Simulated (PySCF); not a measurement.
# From one method to the next for SrCl

Aim: see what other levels and later steps give for SrCl.

Program: PySCF 2.14.0. Level of theory: method and basis as typed in the scripts. These are calculated values, not measurements.

4 further runs of the same task are left out: 2 for a known fault of the program, 2 that didn't finish.

## (1) Starting geometry

SrCl: 2 atoms, charge 0, spin multiplicity 2.

Bond lengths: Sr1–Cl2 2.243 Å.

## (2) Base script

Contents of input.py:

```python
from pyscf import gto, scf, mp

mol = gto.M(
    atom='Sr 0 0 0; Cl 0 0 2.243',
    basis='ano-rcc-vdzp',
    charge=0,
    spin=1,
    verbose=3,
)
mf = scf.UHF(mol)
mf = mf.sfx2c1e()
mf.kernel()
mp.MP2(mf, frozen=14).kernel()
mf.dip_moment()
print('orbital energies (hartree):', [e[max(0, n-3):n+3].round(4) for e, n in zip(mf.mo_energy, mol.nelec)])
```

Command:

```console
OMP_NUM_THREADS=1 python input.py
```

The program printed:

```text
WARN: HOMO -0.138481380615571 >= LUMO -0.138481380615571

converged SCF energy = -3638.24070515129  <S^2> = 0.7505046  2S+1 = 2.0005045
E(UMP2) = -3638.54279787606  E_corr = -0.302092724771159
E(SCS-UMP2) = -3638.52243132241  E_corr = -0.281726171116446
Dipole moment(X, Y, Z, Debye): -0.00000,  0.00000, -3.30529
orbital energies (hartree): [array([-0.4298, -0.4298, -0.1939,  0.029 ,  0.029 ,  0.0628]), array([-0.4307, -0.4298, -0.4298,  0.009 ,  0.066 ,  0.066 ])]
```

Wall time 4.8 s (1 thread of Intel Xeon 6975P-C, shared host); peak memory 0.14 GiB.

Base result: E(SCF) = -3638.240705 Eh, E(MP2) − E(SCF) = -0.30209 Eh, ⟨S²⟩ = 0.751, μ = 3.31 D (of the SCF density).

The bond length is a typed value, not an optimised one.

## (3) Mn15l (UKS)

Edit 1 changes functional: none (Hartree–Fock) → mn15l; SCF type: UHF → UKS; step after the SCF: mp2 → analyze.

Contents of input.py:

```python
from pyscf import gto, dft

mol = gto.M(
    atom='Sr 0 0 0; Cl 0 0 2.243',
    basis='ano-rcc-vdzp',
    charge=0,
    spin=1,
    verbose=3,
)
mf = dft.UKS(mol, xc='mn15l')
mf = mf.sfx2c1e()
mf.kernel()
mf.analyze()
print('orbital energies (hartree):', [e[max(0, n-3):n+3].round(4) for e, n in zip(mf.mo_energy, mol.nelec)])
```

Command:

```console
OMP_NUM_THREADS=1 python input.py
```

The program printed:

```text
converged SCF energy = -3642.69456434224  <S^2> = 0.75029658  2S+1 = 2.0002966
**** MO energy ****
                             alpha | beta                alpha | beta
MO #1   energy= -587.770271538594  | -587.770040429204  occ= 1 | 1
MO #2   energy= -101.671187626023  | -101.670809248657  occ= 1 | 1
MO #3   energy= -79.7333090461711  | -79.7332976483997  occ= 1 | 1
MO #4   energy= -70.9663234915092  | -70.966368759862   occ= 1 | 1
MO #5   energy= -70.9663234915011  | -70.9663687598537  occ= 1 | 1
MO #6   energy= -70.9651963424696  | -70.9647253318204  occ= 1 | 1
MO #7   energy= -12.4530593067852  | -12.4529978502232  occ= 1 | 1
MO #8   energy= -9.61021792031853  | -9.60999218824297  occ= 1 | 1
MO #9   energy= -9.61021792030229  | -9.60999218822676  occ= 1 | 1
MO #10  energy= -9.60826662714192  | -9.60803249264474  occ= 1 | 1
MO #11  energy= -9.42602452805255  | -9.42586932256284  occ= 1 | 1
MO #12  energy= -7.10309855441292  | -7.1027401297004   occ= 1 | 1
MO #13  energy= -7.1030985544087   | -7.1027401296962   occ= 1 | 1
MO #14  energy= -7.10269548796286  | -7.10226829774669  occ= 1 | 1
MO #15  energy= -4.79452607373114  | -4.79426902110354  occ= 1 | 1
MO #16  energy= -4.79452542899871  | -4.79426834557473  occ= 1 | 1
MO #17  energy= -4.79359929405685  | -4.79288629067546  occ= 1 | 1
MO #18  energy= -4.79359929404858  | -4.79288629066736  occ= 1 | 1
MO #19  energy= -4.79279119707524  | -4.79195388207759  occ= 1 | 1
MO #20  energy= -1.56481436849398  | -1.56043949400429  occ= 1 | 1
MO #21  energy= -0.913262575415932 | -0.908935622874273 occ= 1 | 1
MO #22  energy= -0.883014364379223 | -0.878637649797784 occ= 1 | 1
MO #23  energy= -0.883014364361257 | -0.878637649780774 occ= 1 | 1
MO #24  energy= -0.720771775582485 | -0.718535866991737 occ= 1 | 1
MO #25  energy= -0.284307502954668 | -0.284230029729847 occ= 1 | 1
MO #26  energy= -0.284307502909542 | -0.284230029684366 occ= 1 | 1
MO #27  energy= -0.282800695099285 | -0.281319122589027 occ= 1 | 1
MO #28  energy= -0.116251172189443 | -0.097807280559391 occ= 1 | 0
MO #29  energy= -0.0454624390086366 | -0.0276910003037757 occ= 0 | 0
MO #30  energy= -0.0454624389934535 | -0.0276910002810088 occ= 0 | 0
MO #31  energy= -0.0213099697107906 | -0.0197172374264249 occ= 0 | 0
MO #32  energy= 0.0924572179092595 | 0.108943731364594  occ= 0 | 0
MO #33  energy= 0.187160143798019  | 0.18890247565322   occ= 0 | 0
MO #34  energy= 0.187160143809165  | 0.188902475663914  occ= 0 | 0
MO #35  energy= 0.202282789447812  | 0.205081942402072  occ= 0 | 0
MO #36  energy= 0.202285088428188  | 0.205084478139264  occ= 0 | 0
MO #37  energy= 0.233901726221122  | 0.239638404991837  occ= 0 | 0
MO #38  energy= 0.382642178341816  | 0.378428609014545  occ= 0 | 0
MO #39  energy= 0.382642178352325  | 0.378428609024633  occ= 0 | 0
MO #40  energy= 0.425570540948568  | 0.424243927055092  occ= 0 | 0
MO #41  energy= 0.469367526778556  | 0.471706460966203  occ= 0 | 0
MO #42  energy= 0.469367526794298  | 0.471706460982586  occ= 0 | 0
MO #43  energy= 0.515239364693283  | 0.515691366334201  occ= 0 | 0
MO #44  energy= 0.515243409640886  | 0.515695994333249  occ= 0 | 0
MO #45  energy= 0.531997430338027  | 0.532941208269377  occ= 0 | 0
MO #46  energy= 0.61926713001851   | 0.619228569971376  occ= 0 | 0
MO #47  energy= 0.6192671300214    | 0.61922856997401   occ= 0 | 0
MO #48  energy= 0.672892811982823  | 0.674549366655282  occ= 0 | 0
MO #49  energy= 1.17379980704875   | 1.16932830365774   occ= 0 | 0

To work with the spin densities directly, `use mulliken_meta_spin()` only printing them here.

 ** Mulliken spin pop alpha/beta on meta-lowdin orthogonal AOs **
 ** Mulliken Spin Density (per atom)  **
spin density of  0 Sr =      0.95123
spin density of  1 Cl =      0.04877
 ** Mulliken pop alpha/beta on meta-lowdin orthogonal AOs **
 ** Mulliken atomic charges   ( Nelec_alpha | Nelec_beta ) **
charge of  0Sr =      0.87308  (    19.03907     18.08784 )
charge of  1Cl =     -0.87308  (     8.96093      8.91216 )
Dipole moment(X, Y, Z, Debye): -0.00000,  0.00000, -3.99901
orbital energies (hartree): [array([-0.2843, -0.2828, -0.1163, -0.0455, -0.0455, -0.0213]), array([-0.2842, -0.2842, -0.2813, -0.0978, -0.0277, -0.0277])]
```

It took 7.8 s on 1 thread of Intel Xeon 6975P-C, shared host; peak memory 0.23 GiB.

This run: E(SCF) = -3642.694564 Eh, ⟨S²⟩ = 0.750, μ = 4.00 D.

## (4) MP2

Edit 2 changes frozen orbitals: 14 → none.

input.py, as its differences from that of step 2:

```diff
@@ -12,3 +12,3 @@
 mf.kernel()
-mp.MP2(mf, frozen=14).kernel()
+mp.MP2(mf).kernel()
 mf.dip_moment()
```

Command:

```console
OMP_NUM_THREADS=1 python input.py
```

The program printed:

```text
WARN: HOMO -0.138481380615571 >= LUMO -0.138481380615571

converged SCF energy = -3638.24070515129  <S^2> = 0.7505046  2S+1 = 2.0005045
E(UMP2) = -3638.55526790568  E_corr = -0.314562754393628
E(SCS-UMP2) = -3638.5337810121  E_corr = -0.293075860804371
Dipole moment(X, Y, Z, Debye): -0.00000,  0.00000, -3.30529
orbital energies (hartree): [array([-0.4298, -0.4298, -0.1939,  0.029 ,  0.029 ,  0.0628]), array([-0.4307, -0.4298, -0.4298,  0.009 ,  0.066 ,  0.066 ])]
```

It took 4.3 s on 1 thread of Intel Xeon 6975P-C, shared host.

Result: E(SCF) = -3638.240705 Eh (no change), E(MP2) − E(SCF) = -0.31456 Eh, ⟨S²⟩ = 0.751, μ = 3.31 D (of the SCF density).

## (5) Population analysis

Edit 3 changes step after the SCF: mp2 → analyze.

Contents of input.py:

```python
from pyscf import gto, scf

mol = gto.M(
    atom='Sr 0 0 0; Cl 0 0 2.243',
    basis='ano-rcc-vdzp',
    charge=0,
    spin=1,
    verbose=3,
)
mf = scf.UHF(mol)
mf = mf.sfx2c1e()
mf.kernel()
mf.analyze()
print('orbital energies (hartree):', [e[max(0, n-3):n+3].round(4) for e, n in zip(mf.mo_energy, mol.nelec)])
```

Command:

```console
OMP_NUM_THREADS=1 python input.py
```

The program printed:

```text
converged SCF energy = -3638.24070515129  <S^2> = 0.7505046  2S+1 = 2.0005045
**** MO energy ****
                             alpha | beta                alpha | beta
MO #1   energy= -595.181606066477  | -595.180980339619  occ= 1 | 1
MO #2   energy= -105.118000131577  | -105.117829944945  occ= 1 | 1
MO #3   energy= -83.0808884338431  | -83.0800456722286  occ= 1 | 1
MO #4   energy= -73.626408676425   | -73.6259637064927  occ= 1 | 1
MO #5   energy= -73.6261685766849  | -73.6259637064848  occ= 1 | 1
MO #6   energy= -73.626168576677   | -73.625736256036   occ= 1 | 1
MO #7   energy= -13.9334395288515  | -13.9317648834976  occ= 1 | 1
MO #8   energy= -10.7835017978898  | -10.7832785367424  occ= 1 | 1
MO #9   energy= -10.7835017978749  | -10.7832785367271  occ= 1 | 1
MO #10  energy= -10.783391539132   | -10.7815401231079  occ= 1 | 1
MO #11  energy= -10.5470671389554  | -10.546808387726   occ= 1 | 1
MO #12  energy= -7.94918683616125  | -7.94853884325592  occ= 1 | 1
MO #13  energy= -7.94688222380176  | -7.94689728925826  occ= 1 | 1
MO #14  energy= -7.94688222379935  | -7.94689728925574  occ= 1 | 1
MO #15  energy= -5.56677041813774  | -5.56663889608956  occ= 1 | 1
MO #16  energy= -5.5667704180428   | -5.56663889599458  occ= 1 | 1
MO #17  energy= -5.56657566625745  | -5.5654686777941   occ= 1 | 1
MO #18  energy= -5.56596141076117  | -5.56527532441701  occ= 1 | 1
MO #19  energy= -5.56596141075133  | -5.56527532440745  occ= 1 | 1
MO #20  energy= -1.94447713514178  | -1.93871015725714  occ= 1 | 1
MO #21  energy= -1.16119473023407  | -1.1555564708298   occ= 1 | 1
MO #22  energy= -1.09450276032747  | -1.09216858788439  occ= 1 | 1
MO #23  energy= -1.09450276031145  | -1.09216858786828  occ= 1 | 1
MO #24  energy= -0.975609875030509 | -0.972871727261184 occ= 1 | 1
MO #25  energy= -0.434209487212649 | -0.430724462418804 occ= 1 | 1
MO #26  energy= -0.429765241924643 | -0.429788115262158 occ= 1 | 1
MO #27  energy= -0.429765241883708 | -0.429788115220539 occ= 1 | 1
MO #28  energy= -0.193869143195993 | 0.00902291896271334 occ= 1 | 0
MO #29  energy= 0.0290127575387748 | 0.06600254683799   occ= 0 | 0
MO #30  energy= 0.0290127575517712 | 0.0660025468513338 occ= 0 | 0
MO #31  energy= 0.0627581413263683 | 0.0896481997900602 occ= 0 | 0
MO #32  energy= 0.178305937632978  | 0.207752804833325  occ= 0 | 0
MO #33  energy= 0.421777748981393  | 0.42432430342555   occ= 0 | 0
MO #34  energy= 0.421777748985405  | 0.42432430342979   occ= 0 | 0
MO #35  energy= 0.42949787187606   | 0.432482531122619  occ= 0 | 0
MO #36  energy= 0.457252154118329  | 0.459368809169362  occ= 0 | 0
MO #37  energy= 0.457252154144009  | 0.459368809195057  occ= 0 | 0
MO #38  energy= 0.528100306424646  | 0.534931536605812  occ= 0 | 0
MO #39  energy= 0.528100306434496  | 0.534931536615762  occ= 0 | 0
MO #40  energy= 0.588926569651826  | 0.591343365989578  occ= 0 | 0
MO #41  energy= 0.619076603293437  | 0.625533000544974  occ= 0 | 0
MO #42  energy= 0.619076603308989  | 0.625533000560603  occ= 0 | 0
MO #43  energy= 0.723972883914586  | 0.733827867841227  occ= 0 | 0
MO #44  energy= 0.749123923993188  | 0.748948461566197  occ= 0 | 0
MO #45  energy= 0.749123924001237  | 0.748948461574258  occ= 0 | 0
MO #46  energy= 0.823924635718303  | 0.829058001999824  occ= 0 | 0
MO #47  energy= 0.853740531905227  | 0.857282202317496  occ= 0 | 0
MO #48  energy= 0.853740531907717  | 0.857282202319469  occ= 0 | 0
MO #49  energy= 1.36596246171816   | 1.37227881759912   occ= 0 | 0

To work with the spin densities directly, `use mulliken_meta_spin()` only printing them here.

 ** Mulliken spin pop alpha/beta on meta-lowdin orthogonal AOs **
 ** Mulliken Spin Density (per atom)  **
spin density of  0 Sr =      0.95124
spin density of  1 Cl =      0.04876
 ** Mulliken pop alpha/beta on meta-lowdin orthogonal AOs **
 ** Mulliken atomic charges   ( Nelec_alpha | Nelec_beta ) **
charge of  0Sr =      0.92079  (    19.01522     18.06399 )
charge of  1Cl =     -0.92079  (     8.98478      8.93601 )
Dipole moment(X, Y, Z, Debye): -0.00000,  0.00000, -3.30529
orbital energies (hartree): [array([-0.4298, -0.4298, -0.1939,  0.029 ,  0.029 ,  0.0628]), array([-0.4307, -0.4298, -0.4298,  0.009 ,  0.066 ,  0.066 ])]
```

Run time: 4.8 s. Hardware: 1 thread of Intel Xeon 6975P-C, shared host.

This run: E(SCF) = -3638.240705 Eh (no change), ⟨S²⟩ = 0.751, μ = 3.31 D.

## (6) Camb3lyp (UKS)

Edit 4 changes functional: none (Hartree–Fock) → camb3lyp; SCF type: UHF → UKS; step after the SCF: mp2 → analyze.

Contents of input.py:

```python
from pyscf import gto, dft

mol = gto.M(
    atom='Sr 0 0 0; Cl 0 0 2.243',
    basis='ano-rcc-vdzp',
    charge=0,
    spin=1,
    verbose=3,
)
mf = dft.UKS(mol, xc='camb3lyp')
mf = mf.sfx2c1e()
mf.kernel()
mf.analyze()
print('orbital energies (hartree):', [e[max(0, n-3):n+3].round(4) for e, n in zip(mf.mo_energy, mol.nelec)])
```

Command:

```console
OMP_NUM_THREADS=1 python input.py
```

The program printed:

```text
converged SCF energy = -3641.08717839835  <S^2> = 0.75024617  2S+1 = 2.0002462
**** MO energy ****
                             alpha | beta                alpha | beta
MO #1   energy= -587.066512348465  | -587.066030388993  occ= 1 | 1
MO #2   energy= -101.879212698999  | -101.879011476492  occ= 1 | 1
MO #3   energy= -80.0685626020508  | -80.0680778736046  occ= 1 | 1
MO #4   energy= -71.1449410828802  | -71.144617943697   occ= 1 | 1
MO #5   energy= -71.144941082872   | -71.1446179436889  occ= 1 | 1
MO #6   energy= -71.1441203231553  | -71.1436418245346  occ= 1 | 1
MO #7   energy= -12.646358310353   | -12.6454886005564  occ= 1 | 1
MO #8   energy= -9.74665505843171  | -9.74627164310221  occ= 1 | 1
MO #9   energy= -9.74665505841605  | -9.74627164308631  occ= 1 | 1
MO #10  energy= -9.74490671860094  | -9.74365513649655  occ= 1 | 1
MO #11  energy= -9.51764548223525  | -9.51741542866977  occ= 1 | 1
MO #12  energy= -7.21338130830903  | -7.2128823797966   occ= 1 | 1
MO #13  energy= -7.21284070172608  | -7.21269927312561  occ= 1 | 1
MO #14  energy= -7.21284070172258  | -7.21269927312207  occ= 1 | 1
MO #15  energy= -4.94811163027965  | -4.94784238773278  occ= 1 | 1
MO #16  energy= -4.94811135074494  | -4.94784210890663  occ= 1 | 1
MO #17  energy= -4.94677522436924  | -4.94600244954844  occ= 1 | 1
MO #18  energy= -4.94677522436055  | -4.94600244954005  occ= 1 | 1
MO #19  energy= -4.94650116580824  | -4.94536813426917  occ= 1 | 1
MO #20  energy= -1.67104721926904  | -1.66776375884358  occ= 1 | 1
MO #21  energy= -0.996491038582178 | -0.992807290968819 occ= 1 | 1
MO #22  energy= -0.959525466888621 | -0.957005885789844 occ= 1 | 1
MO #23  energy= -0.959525466869874 | -0.957005885771709 occ= 1 | 1
MO #24  energy= -0.806664098196375 | -0.805004852250613 occ= 1 | 1
MO #25  energy= -0.357546477757159 | -0.355046874404869 occ= 1 | 1
MO #26  energy= -0.355371907500616 | -0.355046874361103 occ= 1 | 1
MO #27  energy= -0.355371907457018 | -0.354791405248186 occ= 1 | 1
MO #28  energy= -0.176040988372434 | -0.0556384336474736 occ= 1 | 0
MO #29  energy= 0.000537804023450095 | 0.0121399429777827 occ= 0 | 0
MO #30  energy= 0.000537804037885263 | 0.0121399429923569 occ= 0 | 0
MO #31  energy= 0.0211840777854009 | 0.0291122948970077 occ= 0 | 0
MO #32  energy= 0.120824320186666  | 0.128473824739172  occ= 0 | 0
MO #33  energy= 0.273473004040236  | 0.275149364756461  occ= 0 | 0
MO #34  energy= 0.273473004046682  | 0.275149364763018  occ= 0 | 0
MO #35  energy= 0.297698303866374  | 0.299567358819578  occ= 0 | 0
MO #36  energy= 0.29769839724131   | 0.299567392832044  occ= 0 | 0
MO #37  energy= 0.300844105209218  | 0.302187182512506  occ= 0 | 0
MO #38  energy= 0.412982785254639  | 0.414833648053309  occ= 0 | 0
MO #39  energy= 0.412982785264876  | 0.41483364806368   occ= 0 | 0
MO #40  energy= 0.458645339923501  | 0.459667592803991  occ= 0 | 0
MO #41  energy= 0.490267644970948  | 0.490853576725218  occ= 0 | 0
MO #42  energy= 0.490267644986211  | 0.490853576740679  occ= 0 | 0
MO #43  energy= 0.574576097536943  | 0.577750928022894  occ= 0 | 0
MO #44  energy= 0.585231546456958  | 0.585359681193413  occ= 0 | 0
MO #45  energy= 0.585232260135722  | 0.585360373309945  occ= 0 | 0
MO #46  energy= 0.673682646858616  | 0.675424122686752  occ= 0 | 0
MO #47  energy= 0.677899023731239  | 0.679982199321319  occ= 0 | 0
MO #48  energy= 0.677899023733733  | 0.679982199323737  occ= 0 | 0
MO #49  energy= 1.16317083366168   | 1.16581380616049   occ= 0 | 0

To work with the spin densities directly, `use mulliken_meta_spin()` only printing them here.

 ** Mulliken spin pop alpha/beta on meta-lowdin orthogonal AOs **
 ** Mulliken Spin Density (per atom)  **
spin density of  0 Sr =      0.94858
spin density of  1 Cl =      0.05142
 ** Mulliken pop alpha/beta on meta-lowdin orthogonal AOs **
 ** Mulliken atomic charges   ( Nelec_alpha | Nelec_beta ) **
charge of  0Sr =      0.88448  (    19.03205     18.08347 )
charge of  1Cl =     -0.88448  (     8.96795      8.91653 )
Dipole moment(X, Y, Z, Debye): -0.00000,  0.00000, -3.87973
orbital energies (hartree): [array([-0.3554, -0.3554, -0.176 ,  0.0005,  0.0005,  0.0212]), array([-0.355 , -0.355 , -0.3548, -0.0556,  0.0121,  0.0121])]
```

Run time: 35 s. Hardware: 1 thread of Intel Xeon 6975P-C, shared host.

This run: E(SCF) = -3641.087178 Eh, ⟨S²⟩ = 0.750, μ = 3.88 D.

## (7) Comparison

| run | E(SCF) (hartree) | from base (eV) | gap, α spin (eV) | SCF dipole (D) | after the SCF |
| --- | --- | --- | --- | --- | --- |
| base | -3638.240705 | 0 | 6.07 | 3.31 | MP2 correlation -8.220 eV, core frozen |
| mn15l (UKS) | -3642.694564 | not comparable | 1.93 | 4.00 | n/a |
| MP2 | -3638.240705 | 0.0000 | 6.07 | 3.31 | MP2 correlation -8.560 eV |
| population analysis | -3638.240705 | 0.0000 | 6.07 | 3.31 | n/a |
| camb3lyp (UKS) | -3641.087178 | not comparable | 4.80 | 3.88 | n/a |

Wall time on 1 thread of Intel Xeon 6975P-C, shared host, start-up included: base 4.8 s; mn15l (UKS) 7.8 s; MP2 4.3 s; population analysis 4.8 s; camb3lyp (UKS) 35 s.

A lower total energy from another functional means nothing by itself. The dearest run is “camb3lyp (UKS)”, at 35 s against 4.8 s.
